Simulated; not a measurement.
# Zr2BN3: one candidate of a structure search, part 2 of 4

Where does this trial cell of Zr2BN3 go when cell and atoms are let free?

DFT PBE, scalar-relativistic, plane waves, PAW. The steps go on from the part before.

### Step 3. A loose first relaxation

Input file input.yaml:

```yaml
crystal:
  lattice:
    - [3.61051723, 0.0, 0.0]
    - [0.0, 3.61051723, 0.0]
    - [0.0, 0.0, 6.72623352]
  atoms:
    - { symbol: Zr, position: [0.5, 0.0, 0.85875084] }
    - { symbol: Zr, position: [0.0, 0.5, 0.85875084] }
    - { symbol: B, position: [0.0, 0.0, 0.59054305] }
    - { symbol: "N", position: [0.5, 0.5, 0.95849661] }
    - { symbol: "N", position: [0.5, 0.5, 0.25765062] }
    - { symbol: "N", position: [0.5, 0.5, 0.69778991] }
basis:
  ecutwfc: 420
kpoints:
  mp_grid: { grid: [6, 6, 4] }
hamiltonian:
  xc: pbe
scf:
  occupations: { method: gaussian, width: 0.1 }
  lower_state_search: "off"
output:
  forces: true
  stress: true
  eigenvalues: true
relax:
  adjacent_minimum: "off"
  f_tol: 0.04
  max_steps: 70
  cell: { stress_tol: 0.4 }
```

On the command line:

```sh
$ dft run input.yaml --threads 1 --pin off --max-ram 2560MiB --backend cpu --events-out ev --progress --plain --runs-dir out
```

The program printed:

```text
Warning: RAYON_NUM_THREADS=1 ignored (pool sized by the plan → 1); use --threads N
Engine: dft, x86_64-unknown-linux-gnu
Pseudopotentials: kind: paw
Pseudopotential: Zr, paw, valence charge 12, recommended cutoff 420 eV (normal), Zr.paw
Pseudopotential: B, paw, valence charge 3, recommended cutoff 420 eV (normal), B.paw
Pseudopotential: N, paw, valence charge 5, recommended cutoff 420 eV (normal), N.paw
Functional definition: PBE
  parameter kappa = 0.804
  parameter beta = 0.06672455060314922
  exchange = pbe_x(kappa = kappa, mu = beta*pi^2/3)
  correlation = pbe_c(beta = beta)
Crystal: 6 atoms, lattice volume = 87.682 Å³
Basis set: ecut = 420 eV, 1719 PW (Γ), exchange–correlation on 50×50×90 points (8 copies of the dense FFT grid, shifted against one another)
Bands: 27, of which v1, the nominal top of the filled ones, is band 21 counted from 1 (20 counted from 0)
Symmetry: 8 space group operations
Space group: P4mm (ITA 99), of the structure as read, at distance tolerance 4.4e-5 Å
k-points: 30 of 144 (time reversal used)
Non-local potential: Zr, projectors of the file, l = 0: 3, l = 1: 2, l = 2: 2, l = 3: 2
Non-local potential: B, projectors of the file, l = 0: 2, l = 1: 2, l = 2: 1
Non-local potential: N, projectors of the file, l = 0: 2, l = 1: 2, l = 2: 1
PAW form: soft (Blöchl's): semilocal exchange-correlation on the pseudo side does not see the compensation charge
PAW one-centre angular grid: Zr, 590 points (default); XC on 64 Gauss nodes
PAW one-centre angular grid: B, 110 points (default); XC on 64 Gauss nodes
PAW one-centre angular grid: N, 110 points (default); XC on 64 Gauss nodes
Initial density: superposition of atomic densities (neutral atoms: chi_scale 0, normalization atom), corrected by the library's trained network
Initial wavefunctions: pseudopotential atomic-orbital guess
Functional: x = pbe(κ = 0.804, μ = 0.2195149727645171), c = pbe(β = 0.06672455060314922)
SCF iter   1: F=—  HF=-9660.713257 eV  |F-HF|=—  |Δ(HF+E_count)|=         —  Δρ=1.86e-2  dr2=5.54e-1  ethr=1.77e-3  ⟨swp⟩=5.0  Hψ=3556  notcnv=0
preconditioner: auto → LDOS  [metal: Δε(μ)=0.008 eV  Ē_g=7.445 eV  σ=0.100 eV  W_gap=0.04  n_scr=16 (ndim 8)  ℏωp=20.2 eV  f_vac=0.068  D(μ)=8.82/eV (n_scr^D=116)  β→1.0]
SCF iter   2: F=—  HF=-9660.667165 eV  |F-HF|=—  |Δ(HF+E_count)|=   4.61e-2  Δρ=8.24e-3  dr2=9.07e-2  ethr=1.32e-3  ⟨swp⟩=2.0  Hψ=1196  notcnv=0  defer=26
SCF iter   3: F=—  HF=-9660.663265 eV  |F-HF|=—  |Δ(HF+E_count)|=   3.90e-3  Δρ=2.88e-3  dr2=1.55e-2  ethr=2.16e-4  ⟨swp⟩=2.2  Hψ=1119  notcnv=0  defer=26
SCF iter   4: F=—  HF=-9660.661402 eV  |F-HF|=—  |Δ(HF+E_count)|=   1.86e-3  Δρ=1.05e-3  dr2=1.95e-3  ethr=3.69e-5  ⟨swp⟩=2.0  Hψ=1038  notcnv=0  defer=26
SCF iter   5: F=—  HF=-9660.661317 eV  |F-HF|=—  |Δ(HF+E_count)|=   8.49e-5  Δρ=2.73e-4  dr2=8.08e-5  ethr=4.64e-6  ⟨swp⟩=1.7  Hψ=1048  notcnv=0  defer=26
SCF iter   6: F=—  HF=-9660.661347 eV  |F-HF|=—  |Δ(HF+E_count)|=   2.94e-5  Δρ=8.83e-5  dr2=1.07e-5  ethr=1.92e-7  ⟨swp⟩=2.4  Hψ=1263  notcnv=0  defer=26
SCF iter   7: F=—  HF=-9660.661347 eV  |F-HF|=—  |Δ(HF+E_count)|=   3.38e-7  Δρ=3.64e-5  dr2=1.03e-6  ethr=2.56e-8  ⟨swp⟩=2.6  Hψ=1331  notcnv=0  defer=26
SCF iter   8: F=—  HF=-9660.661347 eV  |F-HF|=—  |Δ(HF+E_count)|=   8.36e-8  Δρ=1.38e-5  dr2=2.89e-7  ethr=2.45e-9  ⟨swp⟩=2.1  Hψ=1132  notcnv=0  defer=26
SCF iter   9: F=-9660.661347 eV  HF=-9660.661347 eV  |F-HF|=1.46e-8  |Δ(HF+E_count)|=   2.29e-8  Δρ=5.07e-6  dr2=2.53e-8  ethr=2.38e-10  ⟨swp⟩=9.3  Hψ=3112  notcnv=0
SCF 1 converged in 9 iterations: F = -9660.661347 eV  dr2 = 2.53e-8
relax step   1: F+E_penalty+E_count = -9660.66134690 eV  Δ(F+E_penalty+E_count) = +0.000e0 eV  max|allowed force component| = 9.718e0 eV/Å  Δτ_max = 0.0000 Å  P = +52.226 GPa  Ω = 87.682 Å³  (9 SCF iters, dr2 threshold 1.00e-7 eV, accepted)
[... from here on, the SCF cycles and remarks between the steps are left out ...]
relax step   2: F+E_penalty+E_count = -9664.42169970 eV  Δ(F+E_penalty+E_count) = -3.760e0 eV  max|allowed force component| = 7.601e0 eV/Å  Δτ_max = 0.0798 Å  P = +22.601 GPa  Ω = 95.736 Å³  energy of the carried Pulay correction = -1.809e-2 eV  (9 SCF iters, dr2 threshold 6.00e-7 eV, accepted)
relax step   3: F+E_penalty+E_count = -9667.61215574 eV  Δ(F+E_penalty+E_count) = -3.190e0 eV  max|allowed force component| = 9.200e0 eV/Å  Δτ_max = 0.1946 Å  P = +7.664 GPa  Ω = 99.016 Å³  energy of the carried Pulay correction = -2.501e-2 eV  (9 SCF iters, dr2 threshold 6.00e-7 eV, accepted)
relax step   4: F+E_penalty+E_count = -9669.33080521 eV  Δ(F+E_penalty+E_count) = -1.719e0 eV  max|allowed force component| = 5.639e0 eV/Å  Δτ_max = 0.1948 Å  P = +9.262 GPa  Ω = 100.660 Å³  energy of the carried Pulay correction = -2.839e-2 eV  (8 SCF iters, dr2 threshold 6.00e-7 eV, accepted)
relax step   5: F+E_penalty+E_count = -9669.15442636 eV  Δ(F+E_penalty+E_count) = +1.764e-1 eV  max|allowed force component| = 5.860e0 eV/Å  Δτ_max = 0.0909 Å  P = -5.603 GPa  Ω = 108.696 Å³  energy of the carried Pulay correction = -4.410e-2 eV  (9 SCF iters, dr2 threshold 6.00e-7 eV, rejected (line search))
relax step   6: F+E_penalty+E_count = -9669.95532887 eV  Δ(F+E_penalty+E_count) = -6.245e-1 eV  max|allowed force component| = 2.128e0 eV/Å  Δτ_max = 0.0785 Å  P = +3.722 GPa  Ω = 104.556 Å³  energy of the carried Pulay correction = -3.617e-2 eV  (10 SCF iters, accepted)
relax step   7: F+E_penalty+E_count = -9670.54429750 eV  Δ(F+E_penalty+E_count) = -5.890e-1 eV  max|allowed force component| = 1.741e0 eV/Å  Δτ_max = 0.0975 Å  P = +1.515 GPa  Ω = 108.509 Å³  energy of the carried Pulay correction = -4.375e-2 eV  (9 SCF iters, dr2 threshold 6.00e-7 eV, accepted)
relax step   8: F+E_penalty+E_count = -9671.33215017 eV  Δ(F+E_penalty+E_count) = -7.879e-1 eV  max|allowed force component| = 1.761e0 eV/Å  Δτ_max = 0.1496 Å  P = +1.826 GPa  Ω = 112.707 Å³  energy of the carried Pulay correction = -5.147e-2 eV  (11 SCF iters, dr2 threshold 6.00e-7 eV, accepted)
relax step   9: F+E_penalty+E_count = -9672.52124564 eV  Δ(F+E_penalty+E_count) = -1.189e0 eV  max|allowed force component| = 1.211e0 eV/Å  Δτ_max = 0.1980 Å  P = +4.726 GPa  Ω = 121.507 Å³  energy of the carried Pulay correction = -6.669e-2 eV  (10 SCF iters, dr2 threshold 6.00e-7 eV, accepted)
relax step  10: F+E_penalty+E_count = -9673.50684633 eV  Δ(F+E_penalty+E_count) = -9.856e-1 eV  max|allowed force component| = 1.917e0 eV/Å  Δτ_max = 0.1950 Å  P = +3.693 GPa  Ω = 131.948 Å³  energy of the carried Pulay correction = -8.320e-2 eV  (8 SCF iters, dr2 threshold 6.00e-7 eV, accepted)
relax step  11: F+E_penalty+E_count = -9673.76438748 eV  Δ(F+E_penalty+E_count) = -2.575e-1 eV  max|allowed force component| = 5.040e-1 eV/Å  Δτ_max = 0.1946 Å  P = -2.522 GPa  Ω = 141.725 Å³  energy of the carried Pulay correction = -9.734e-2 eV  (9 SCF iters, dr2 threshold 6.00e-7 eV, accepted)
relax step  12: F+E_penalty+E_count = -9673.96688106 eV  Δ(F+E_penalty+E_count) = -2.025e-1 eV  max|allowed force component| = 5.845e-1 eV/Å  Δτ_max = 0.1305 Å  P = -1.144 GPa  Ω = 142.017 Å³  energy of the carried Pulay correction = -9.775e-2 eV  (8 SCF iters, dr2 threshold 6.00e-7 eV, accepted)
relax step  13: F+E_penalty+E_count = -9674.18845157 eV  Δ(F+E_penalty+E_count) = -2.216e-1 eV  max|allowed force component| = 6.162e-1 eV/Å  Δτ_max = 0.1947 Å  P = -0.096 GPa  Ω = 140.449 Å³  energy of the carried Pulay correction = -9.556e-2 eV  (9 SCF iters, dr2 threshold 6.00e-7 eV, accepted)
relax step  14: F+E_penalty+E_count = -9674.37792174 eV  Δ(F+E_penalty+E_count) = -1.895e-1 eV  max|allowed force component| = 5.640e-1 eV/Å  Δτ_max = 0.1949 Å  P = -1.235 GPa  Ω = 139.967 Å³  energy of the carried Pulay correction = -9.489e-2 eV  (9 SCF iters, dr2 threshold 6.00e-7 eV, accepted)
relax step  15: F+E_penalty+E_count = -9674.51714581 eV  Δ(F+E_penalty+E_count) = -1.392e-1 eV  max|allowed force component| = 1.325e-1 eV/Å  Δτ_max = 0.1964 Å  P = -1.226 GPa  Ω = 136.959 Å³  energy of the carried Pulay correction = -9.060e-2 eV  (9 SCF iters, dr2 threshold 6.00e-7 eV, accepted)
relax step  16: F+E_penalty+E_count = -9674.52930626 eV  Δ(F+E_penalty+E_count) = -1.216e-2 eV  max|allowed force component| = 3.459e-1 eV/Å  Δτ_max = 0.1173 Å  P = -0.151 GPa  Ω = 134.674 Å³  energy of the carried Pulay correction = -8.726e-2 eV  (9 SCF iters, dr2 threshold 6.00e-7 eV, accepted)
relax step  17: F+E_penalty+E_count = -9674.53864908 eV  Δ(F+E_penalty+E_count) = -9.343e-3 eV  max|allowed force component| = 3.622e-1 eV/Å  Δτ_max = 0.0907 Å  P = +0.902 GPa  Ω = 133.722 Å³  energy of the carried Pulay correction = -8.586e-2 eV  (8 SCF iters, dr2 threshold 6.00e-7 eV, accepted)
relax step  18: F+E_penalty+E_count = -9674.54180334 eV  Δ(F+E_penalty+E_count) = -3.154e-3 eV  max|allowed force component| = 1.072e0 eV/Å  Δτ_max = 0.0513 Å  P = +0.500 GPa  Ω = 135.461 Å³  energy of the carried Pulay correction = -8.842e-2 eV  (9 SCF iters, dr2 threshold 6.00e-7 eV, accepted)
relax step  19: F+E_penalty+E_count = -9674.54717845 eV  Δ(F+E_penalty+E_count) = -5.375e-3 eV  max|allowed force component| = 1.927e-2 eV/Å  Δτ_max = 0.0170 Å  P = +0.012 GPa  Ω = 135.081 Å³  energy of the carried Pulay correction = -8.786e-2 eV  (7 SCF iters, dr2 threshold 6.00e-7 eV, accepted)
relax step  20: F+E_penalty+E_count = -9675.19272438 eV  Δ(F+E_penalty+E_count) = -6.455e-1 eV  max|allowed force component| = 4.252e-2 eV/Å  Δτ_max = 0.0000 Å  P = +4.284 GPa  Ω = 135.081 Å³  stress off target by 5.01e0 GPa  SCF on the basis re-selected at this cell (its energy is not comparable with the rows above)  (9 SCF iters)
relax step  21: F+E_penalty+E_count = -9675.35901477 eV  Δ(F+E_penalty+E_count) = -1.663e-1 eV  max|allowed force component| = 4.231e-2 eV/Å  Δτ_max = 0.1032 Å  P = +1.834 GPa  Ω = 146.071 Å³  energy of the carried Pulay correction = -1.953e-2 eV  (9 SCF iters, dr2 threshold 6.00e-7 eV, accepted)
relax step  22: F+E_penalty+E_count = -9675.39239006 eV  Δ(F+E_penalty+E_count) = -3.338e-2 eV  max|allowed force component| = 6.838e-1 eV/Å  Δτ_max = 0.0857 Å  P = +0.462 GPa  Ω = 155.917 Å³  energy of the carried Pulay correction = -4.666e-2 eV  (9 SCF iters, dr2 threshold 6.00e-7 eV, accepted)
relax step  23: F+E_penalty+E_count = -9675.39074568 eV  Δ(F+E_penalty+E_count) = +1.644e-3 eV  max|allowed force component| = 2.183e-2 eV/Å  Δτ_max = 0.0134 Å  P = -0.108 GPa  Ω = 158.083 Å³  energy of the carried Pulay correction = -5.260e-2 eV  (8 SCF iters, dr2 threshold 6.00e-7 eV, accepted)
relax step  24: F+E_penalty+E_count = -9675.46165046 eV  Δ(F+E_penalty+E_count) = -7.090e-2 eV  max|allowed force component| = 7.634e-2 eV/Å  Δτ_max = 0.0000 Å  P = +0.221 GPa  Ω = 158.083 Å³  stress off target by 9.57e-1 GPa  SCF on the basis re-selected at this cell (its energy is not comparable with the rows above)  (8 SCF iters)
relax step  25: F+E_penalty+E_count = -9675.48030050 eV  Δ(F+E_penalty+E_count) = -1.865e-2 eV  max|allowed force component| = 3.889e-2 eV/Å  Δτ_max = 0.0226 Å  P = +0.205 GPa  Ω = 163.444 Å³  energy of the carried Pulay correction = -6.232e-3 eV  (9 SCF iters, dr2 threshold 6.00e-7 eV, accepted)
relax step  26: F+E_penalty+E_count = -9675.48293503 eV  Δ(F+E_penalty+E_count) = -2.635e-3 eV  max|allowed force component| = 3.368e-1 eV/Å  Δτ_max = 0.0642 Å  P = +0.097 GPa  Ω = 169.111 Å³  energy of the carried Pulay correction = -1.485e-2 eV  (9 SCF iters, dr2 threshold 6.00e-7 eV, accepted)
relax step  27: F+E_penalty+E_count = -9675.48156919 eV  Δ(F+E_penalty+E_count) = +1.366e-3 eV  max|allowed force component| = 2.446e-2 eV/Å  Δτ_max = 0.0570 Å  P = +0.006 GPa  Ω = 170.055 Å³  energy of the carried Pulay correction = -1.644e-2 eV  (8 SCF iters, dr2 threshold 6.00e-7 eV, accepted)
relax step  28: F+E_penalty+E_count = -9675.48252357 eV  Δ(F+E_penalty+E_count) = -9.544e-4 eV  max|allowed force component| = 2.059e-1 eV/Å  Δτ_max = 0.0499 Å  P = -0.004 GPa  Ω = 169.840 Å³  energy of the carried Pulay correction = -1.605e-2 eV  (11 SCF iters, accepted)
relax step  29: F+E_penalty+E_count = -9675.48271036 eV  Δ(F+E_penalty+E_count) = -1.868e-4 eV  max|allowed force component| = 4.322e-3 eV/Å  Δτ_max = 0.0096 Å  P = -0.003 GPa  Ω = 169.891 Å³  energy of the carried Pulay correction = -1.618e-2 eV  (7 SCF iters, dr2 threshold 6.00e-7 eV, accepted)
relax step  30: F+E_penalty+E_count = -9675.51103992 eV  Δ(F+E_penalty+E_count) = -2.833e-2 eV  max|allowed force component| = 3.219e-2 eV/Å  Δτ_max = 0.0000 Å  P = +0.098 GPa  Ω = 169.891 Å³  stress off target by 4.08e-1 GPa  SCF on the basis re-selected at this cell (its energy is not comparable with the rows above)  (7 SCF iters)
relax step  31: F+E_penalty+E_count = -9675.51513679 eV  Δ(F+E_penalty+E_count) = -4.097e-3 eV  max|allowed force component| = 2.571e-2 eV/Å  Δτ_max = 0.0338 Å  P = +0.059 GPa  Ω = 174.977 Å³  energy of the carried Pulay correction = -5.442e-3 eV  (9 SCF iters, dr2 threshold 4.17e-7 eV, accepted)
relax step  32: F+E_penalty+E_count = -9675.51172265 eV  Δ(F+E_penalty+E_count) = +3.414e-3 eV  max|allowed force component| = 2.163e-1 eV/Å  Δτ_max = 0.0124 Å  P = +0.079 GPa  Ω = 178.981 Å³  energy of the carried Pulay correction = -1.076e-2 eV  (10 SCF iters, accepted)
relax step  33: F+E_penalty+E_count = -9675.51204969 eV  Δ(F+E_penalty+E_count) = -3.270e-4 eV  max|allowed force component| = 8.795e-3 eV/Å  Δτ_max = 0.0044 Å  P = +0.003 GPa  Ω = 178.904 Å³  energy of the carried Pulay correction = -1.068e-2 eV  (6 SCF iters, dr2 threshold 6.00e-7 eV, accepted)
relax step  34: F+E_penalty+E_count = -9675.52696639 eV  Δ(F+E_penalty+E_count) = -1.492e-2 eV  max|allowed force component| = 1.175e-2 eV/Å  Δτ_max = 0.0000 Å  P = +0.044 GPa  Ω = 178.904 Å³  stress off target by 1.86e-1 GPa  SCF on the basis re-selected at this cell (its energy is not comparable with the rows above)  (7 SCF iters)
basis re-selected at this cell: Δ(F+E_penalty+E_count) = -1.492e-2 eV, ΔP = +0.041 GPa vs the last step (what re-selecting the basis moved, of the pressure what is left beyond the Pulay correction that the steps carried, after the strain that the cell walked since its last selection, with what the two solves' SCF thresholds leave and, on support functions, any second-order correction that the steps lacked; it is no measure of the basis error at this ecutwfc). The dense FFT grid was sized anew with the basis: this SCF ran on 30×30×64 points, the steps before it on 30×30×60, so part of this shift can come from that change (see relax.cell in the input reference). This SCF's stress stands 1.86e-1 GPa from its target on what of the cell is left free (relax.cell.stress_tol is 4.00e-1 GPa) and its largest allowed force component is 1.18e-2 eV/Å (relax.f_tol is 4.00e-2 eV/Å): within both
SCF converged after 7 iterations
Free energy (F): -9675.526966 eV
Harris-Foulkes:  -9675.526966 eV  (|F-HF|=1.82e-9)
Internal energy: -9675.499558 eV  (E = F + TS)
E sigma→0 (E₀):  -9675.513262 eV
Entropy (-TS):   -0.027408 eV (-4.568 meV/atom)
Fermi energy:    2.669100 eV
--- Per-component energies (eV) ---
  E_band       = -566.577548
  E_kinetic    = 1091.250820
  E_local      = -5186.083456  (includes V_loc(G=0)·N_el)
  E_nonlocal   = 312.793819
  E_hartree    = 2037.229541
  E_xc         = -528.671637
  E_vxc        = -639.073783  (∫ρ·V_xc dr)
  E_paw        = -6367.675535  (= ΣΔE_a)
  E_vpaw       = -219.923826  (= ΣTr[D̂ρ^β])
  E_aug_tail   = 0.000310  (compensation charges beyond the density's cutoff)
  E_ewald      = -1034.343420
  E_smearing   = -0.027408  (= −TS)
  E_closure    = -0.000000  (closes the sum)
  Σ components = -9675.526966   (vs F -9675.526966, Δ=0.00e0)
--- Forces (eV/Å), atoms counted from 1 ---
  atom   1  Zr     0.00000000     0.00000000     0.00021265
  atom   2  Zr    -0.00000000    -0.00000000     0.00021265
  atom   3  B      0.00000000     0.00000000    -0.00048787
  atom   4  N     -0.00000000     0.00000000    -0.01086667
  atom   5  N      0.00000000    -0.00000000     0.01174069
  atom   6  N      0.00000000     0.00000000    -0.00087726
  max |Σ_I F_I| component: 6.58e-5 eV/Å
--- Stress (GPa, compression-positive) ---
       -0.026569      -0.000000       0.000000
       -0.000000      -0.026569      -0.000000
        0.000000      -0.000000       0.186048
  P = ⅓ Tr σ = 0.0443 GPa (0.443 kbar)
--- Band table (eV; the first three rows and the last of 30) ---
  k-point 0: bands = ["-45.7476", "-45.5993", "-24.0658", "-24.0056", "-24.0056", "-23.8985", "-23.3521", "-23.3521", "-21.3295", "-11.0421", "-6.7305", "-4.7019", "-4.7019", "-3.6557", "-3.4406", "0.3225", "0.8161", "0.8161", "1.8348", "1.8946", "2.3295", "2.3295", "4.0672", "4.9575", "4.9575", "5.4644", "6.0883"]
[... 3 lines left out ...]
--- Relaxed structure (30 steps of the walk, 29 accepted, 4 SCFs on fresh bases) ---
  F+E_penalty+E_count = -9675.52696639 eV   max|allowed force component| = 1.175e-2 eV/Å   (the final SCF, on the basis selected at the relaxed cell)
  cell:  # Å, volume = 178.9043 Å³
    - [4.379232477943613, -4.632047240448716e-33, 3.3542972253451775e-16]
    - [-5.1798712013043195e-33, 4.379232477943613, -4.3092224063730924e-33]
    - [6.24890701135353e-16, -8.027890285094071e-33, 9.328778228151824]
  atoms:
    - { symbol: Zr, position: [0.5, 2.7604597422746396e-33, 0.7041651544300126] }
    - { symbol: Zr, position: [-5.595257447541359e-17, 0.5, 0.7041651544300126] }
    - { symbol: B, position: [9.748890755456948e-18, 1.8269709405392544e-33, 0.6174772701875169] }
    - { symbol: N, position: [0.5, 0.5, 1.1687261413899857] }
    - { symbol: N, position: [0.49999999999999994, 0.5, 0.2869304854188756] }
    - { symbol: N, position: [0.5, 0.5, 0.7405176641435967] }
```

It took 3.9 min on 1 thread of Intel Xeon 6975P-C (Granite Rapids), shared host; peak memory 0.49 GiB.

Step by step:

```csv
step,E - E(step 1) (eV/cell),largest force component (eV/Å),pressure (GPa),volume (Å³)
1,0.0000,9.7184,52.23,87.68
2,-3.7604,7.6009,22.60,95.74
3,-6.9508,9.2002,7.66,99.02
4,-8.6695,5.6394,9.26,100.66
5,-8.4931,5.8602,-5.60,108.70
6,-9.2940,2.1281,3.72,104.56
7,-9.8830,1.7406,1.52,108.51
8,-10.6708,1.7613,1.83,112.71
9,-11.8599,1.2107,4.73,121.51
10,-12.8455,1.9171,3.69,131.95
11,-13.1030,0.5040,-2.52,141.73
12,-13.3055,0.5845,-1.14,142.02
13,-13.5271,0.6162,-0.10,140.45
14,-13.7166,0.5640,-1.23,139.97
15,-13.8558,0.1325,-1.23,136.96
16,-13.8680,0.3459,-0.15,134.67
17,-13.8773,0.3622,0.90,133.72
18,-13.8805,1.0719,0.50,135.46
19,-13.8858,0.0193,0.01,135.08
20,-14.5314,0.0425,4.28,135.08
21,-14.6977,0.0423,1.83,146.07
22,-14.7310,0.6838,0.46,155.92
23,-14.7294,0.0218,-0.11,158.08
24,-14.8003,0.0763,0.22,158.08
25,-14.8190,0.0389,0.21,163.44
26,-14.8216,0.3368,0.10,169.11
27,-14.8202,0.0245,0.01,170.06
28,-14.8212,0.2059,0.00,169.84
29,-14.8214,0.0043,0.00,169.89
30,-14.8497,0.0322,0.10,169.89
31,-14.8538,0.0257,0.06,174.98
32,-14.8504,0.2163,0.08,178.98
33,-14.8507,0.0088,0.00,178.90
34,-14.8656,0.0118,0.04,178.90
```

Step 1 is the start. Steps 20, 24, 30, 34 each repeat the geometry before them on a plane-wave basis chosen anew, so the energy can jump there without any move. Step 5 was tried and not accepted. The walk judges its steps with a correction for the finite basis (Pulay term) that this column leaves out, so accepted steps can climb here and lower ones be refused.

|  | before | after | change |
| --- | --- | --- | --- |
| a (Å) | 3.611 | 4.379 | +21.3 % |
| b (Å) | 3.611 | 4.379 | +21.3 % |
| c (Å) | 6.726 | 9.329 | +38.7 % |
| volume (Å³/atom) | 14.61 | 29.82 | +104.0 % |
| shortest distance (Å) | 1.754 | 1.103 | -37.1 % |
| space group (0.01 Å) | P4mm | P4mm | same |

The end holds layers, chains or molecules that no bond joins, and this functional has no dispersion term, so the space between them comes out too large.

The run keeps the 8 symmetry operations of the start, so it could not have lowered the symmetry.

### Step 4. Spin check on a coarse mesh

Input file input.yaml:

```yaml
crystal:
  lattice:
    - [4.3792324779, 0.0, 0.0]
    - [0.0, 4.3792324779, 0.0]
    - [0.0, 0.0, 9.3287782282]
  atoms:
    - { symbol: Zr, position: [0.5, 0.0, 0.7041651544], spin: 1.0 }
    - { symbol: Zr, position: [0.0, 0.5, 0.7041651544], spin: 1.0 }
    - { symbol: B, position: [0.0, 0.0, 0.6174772702] }
    - { symbol: "N", position: [0.5, 0.5, 0.1687261414] }
    - { symbol: "N", position: [0.5, 0.5, 0.2869304854] }
    - { symbol: "N", position: [0.5, 0.5, 0.7405176641] }
basis:
  ecutwfc: 420
kpoints:
  mp_grid: { grid: [4, 4, 2] }
hamiltonian:
  xc: pbe
scf:
  occupations: { method: gaussian, width: 0.1 }
  lower_state_search: "off"
output:
  forces: true
  stress: true
  eigenvalues: true
  populations: true
magnetization:
  spin_polarized: true
```

On the command line:

```sh
$ dft run input.yaml --threads 1 --pin off --max-ram 2560MiB --backend cpu --events-out ev --progress --plain --runs-dir out
```

The program printed (excerpt; [...] marks lines left out):

```text
[...]
SCF converged after 24 iterations
Magnetization: 0.5076 μB (21.2538 up, 20.7462 down)
Absolute magnetization: 0.5298 μB (∫|ρ↑−ρ↓|, with the PAW one-centre terms)
Spin contamination: 0.0025 ħ² per cell (⟨S²⟩ above its minimum at these occupations)
[...]
       -0.000000       0.000000       0.140259
  P = ⅓ Tr σ = 0.1228 GPa (1.228 kbar)
--- Band table (eV; the first three rows and the last of 24) ---
[... band rows left out ...]
[...]
--- Löwdin populations: 6 sites ---
  site symbol       q [e]    m [muB]
     0     Zr     11.1435     0.1827
     1     Zr     11.1435     0.1827
     2      B      3.8079     0.1407
     3      N      4.9310     0.0006
     4      N      4.8855     0.0005
     5      N      5.7836    -0.0104
  spilling = 0.007262 (of n_electrons = 42.000000)
```

Wall time 17 s (1 thread of Intel Xeon 6975P-C (Granite Rapids), shared host); peak memory 0.47 GiB.

By site:

```csv
atom,moment in the atom's sphere (μB),Löwdin electrons
Zr1,0.07,11.14
Zr2,0.07,11.14
B3,0.06,3.81
N4,0.00,4.93
N5,0.00,4.89
N6,-0.01,5.78
```

The Löwdin counts miss 0.30 of the 42 electrons, which the atomic orbitals do not span, so they are no charges.

The same cell is solved with trial moments on Zr. The largest site moment that stays is 0.07 μB and the cell's total 0.51 μB. The workflow keeps spin only above 0.25 μB on a site, so the next run goes without spin, although a moment survived, so a magnetic state may lie a little lower.

(Continued in part 3 of 4.)
